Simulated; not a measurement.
# Sr2NCl: the cost of one run

The runs shown are made with an electronic-structure code. PAW datasets, plane waves. (Simulation; spin polarisation is off.)

### 1 The structure to begin with

The unstrained cell was relaxed with r2SCAN; in each strained cell the atoms were relaxed again with r2SCAN. Names of k-points are those of the unstrained zone, where strain can split equivalent points. First state: +0.7 % strain along x alone.

Space group C2/m (No. 12), monoclinic; a = 6.735 Å, b = 3.916 Å, c = 7.384 Å, β = 107.7° in the conventional setting, 23.19 Å³ an atom. Around Sr lie 3 N at 2.61–2.62 Å and 3 Cl at 3.13–3.14 Å; around N lie 6 Sr at 2.61–2.62 Å; around Cl lie 6 Sr at 3.13–3.14 Å.

The structure in full:

Space group C2/m (No. 12). a = 6.735 Å, b = 3.916 Å, c = 7.384 Å, α = 90.00°, β = 107.70°, γ = 90.00°
| atom | site | symmetry | x | y | z |
| --- | --- | --- | --- | --- | --- |
| Sr | 4i | m | 0.7303 | 0.5000 | 0.6904 |
| N | 2d | 2/m | 0.0000 | 0.5000 | 0.5000 |
| Cl | 2a | 2/m | 0.0000 | 0.0000 | 0.0000 |

From earlier runs on the unstrained cell: PBE 1.91 eV, r2SCAN 2.21 eV, HSE06 2.92 eV; a = 3.889 Å, c = 21.102 Å.

### 2 +0.7 % strain along x alone: PBE

input.yaml

```yaml
crystal:
  lattice:
    - [1.9580603068, 1.1225167761, 7.0339265002]
    - [-1.9580603068, 1.1225167761, 7.0339265002]
    - [0.0, -2.2450335522, 7.0339265002]
  atoms:
    - { symbol: Sr, position: [0.230309087, 0.230309087, 0.2297674499] }
    - { symbol: Sr, position: [0.769690913, 0.769690913, 0.7702325501] }
    - { symbol: "N", position: [0.5, 0.5, 0.5] }
    - { symbol: Cl, position: [0.0, 0.0, 0.0] }
kpoints:
  mp_grid: { grid: [8, 8, 8] }
  band_path:
    path:
      - [0.0, 0.0, 0.0]
      - [0.5, 0.5, 0.5]
      - [0.8163548548, 0.1836451452, 0.5]
      - [0.5, -0.1836451452, 0.1836451452]
      - [0.5, 0.0, 0.0]
      - [0.3418225726, -0.3418225726, 0.0]
      - [0.6581774274, 0.0, 0.3418225726]
      - [0.5, 0.0, 0.5]
      - [0.0, 0.5, 0.5]
      - [0.5, 0.5, 0.0]
    npoints: 1
hamiltonian:
  xc: pbe
scf:
  occupations: { method: fermi_dirac, width: 0.02 }
  n_extra_bands: 5
output:
  forces: true
  stress: true
  eigenvalues: true
```

On the command line:

```bash
> dft run input.yaml --threads 4 --pin off --max-ram 4608MiB --backend cpu --events-out ev --progress --plain --runs-dir out
```

What time and memory should one allow on 4 threads of Arm Neoverse V1, shared host?

About 5.6 s, with a peak of 0.52 GiB.
